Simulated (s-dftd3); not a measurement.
**C3H6MnN3O3 (fac-Mn(H2O)3(CN)3) at D3 with the damping for tpssh (atm yes, dispersion damping op)**

Wanted: the dispersion correction of C3H6MnN3O3 (fac-Mn(H2O)3(CN)3). 

The calculation is run with s-dftd3 1.4.0.

3 further runs of the same task are left out: 3 set aside as unsound or not needed.

## 1. The structure to begin with

The species is C3H6MnN3O3 (16 atoms), meant as a triplet with charge 0. SMILES: `N#[C][Mn](<-[OH2])(<-[OH2])(<-[OH2])([C]#N)[C]#N`. One bond was lengthened or shortened from a relaxed shape.

Bond lengths: Mn1–O2 2.254 Å, Mn1–C5 1.917 Å, C5–N6 1.269 Å, Mn1–O7 2.253 Å, Mn1–C10 1.917 Å, C10–N11 1.153 Å, Mn1–O12 2.252 Å, Mn1–C15 1.916 Å, C15–N16 1.153 Å, O2–H3 0.964 Å, O2–H4 0.965 Å, O7–H8 0.964 Å, O7–H9 0.965 Å, O12–H13 0.964 Å, O12–H14 0.965 Å. Some angles: O2–Mn1–C5 176.5°, O2–Mn1–O7 88.0°, O2–Mn1–C10 88.9°, O2–Mn1–O12 88.0°, O2–Mn1–C15 89.8°, C5–Mn1–O7 90.0°, C5–Mn1–C10 93.0°, C5–Mn1–O12 89.1°, C5–Mn1–C15 93.0°, O7–Mn1–C10 176.4°.

## 2. The dispersion correction at D3 with the damping for tpssh (atm yes, dispersion damping op)

The input, coord:

```
$coord
     -0.315092934020      -0.308441098061      -0.319288126017  mn
     -0.155977994327      -0.372691786299       3.935789291542  o
      0.842704468016      -1.737357507197       4.614427737417  h
     -1.788871441354      -0.464986010225       4.742475579622  h
     -0.328963523775      -0.066745126722      -3.932879113310  c
      0.241695971340       0.734343792577      -6.119957423098  n
      3.939209695827      -0.158680302685      -0.327565126443  o
      4.639598889397       0.860959222380      -1.665151071975  h
      4.743307059117      -1.791687133280      -0.434807084015  h
     -3.931272846104      -0.317568475243      -0.117616553997  c
     -5.927239373456       0.198723599266       0.589953598847  n
     -0.308951324115       3.942100976798      -0.105087669790  o
     -1.653208002868       4.633740738411       0.911717266087  h
     -0.394480328516       4.772748992139      -1.726170328539  h
     -0.127310849016      -3.924772188235      -0.371047724570  c
      0.576820002281      -5.926710250141       0.125912451684  n
$end
```

Run with:

```console
$ s-dftd3 coord --op tpssh --atm --grad --json
```

Log:

```text
-----------------------------------
 s i m p l e   D F T - D 3  v1.4.0
-----------------------------------

Optimized power damping: tpssh-D3(op)-ATM
--------------------
   s6        1.0000
   s8        0.4319
   s9        1.0000
   a1        0.5750
   a1        3.0000
  alp       14.0000
 beta        8.0000
--------------------

Dispersion energy:      -1.1068094216119E-02 Eh

Gradient norm:           1.1458341985396E-03 Eh/a0
--------------------------------------------------
     #    Z           dE/dx      dE/dy      dE/dz
--------------------------------------------------
     1   25 mn    7.990E-05  8.154E-05  4.427E-05
     2    8 o    -8.135E-05 -1.285E-04  2.068E-04
     3    1 h    -2.728E-05  3.930E-05  1.686E-04
     4    1 h     1.384E-05  3.442E-06  8.175E-05
     5    6 c    -2.861E-05  9.398E-05  2.010E-04
     6    7 n    -5.942E-05 -4.336E-05 -4.584E-04
     7    8 o     2.016E-04 -7.729E-05 -1.358E-04
     8    1 h     1.656E-04 -2.975E-05  4.139E-05
     9    1 h     7.964E-05  1.556E-05  1.163E-06
    10    6 c     2.132E-04 -3.124E-05  8.039E-05
    11    7 n    -5.484E-04 -5.355E-05 -3.469E-05
    12    8 o    -1.233E-04  2.047E-04 -8.557E-05
    13    1 h     4.456E-05  1.718E-04 -2.682E-05
    14    1 h     2.575E-06  8.389E-05  2.183E-05
    15    6 c     9.901E-05  2.182E-04 -3.942E-05
    16    7 n    -3.150E-05 -5.486E-04 -6.643E-05
--------------------------------------------------

Virial:
--------------------------------------------------
      component           x          y          z
--------------------------------------------------
          x       4.220E-03 -6.731E-04 -6.464E-04
          y      -6.731E-04  4.271E-03 -5.580E-04
          z      -6.464E-04 -5.580E-04  3.879E-03
--------------------------------------------------

[Info] Writing Dispersion energy to '.EDISP'
[Info] JSON dump of results written to 'dftd3.json'
```

Wall time 0.02 s (1 thread of Intel Xeon Platinum 8488C (Sapphire Rapids), shared host).

## 3. Summary of results

Level: D3 with the damping for tpssh (atm yes, dispersion damping op).

```
                quantity          value
       dispersion energy  -29.06 kJ/mol
largest force on an atom     0.028 eV/Å
```
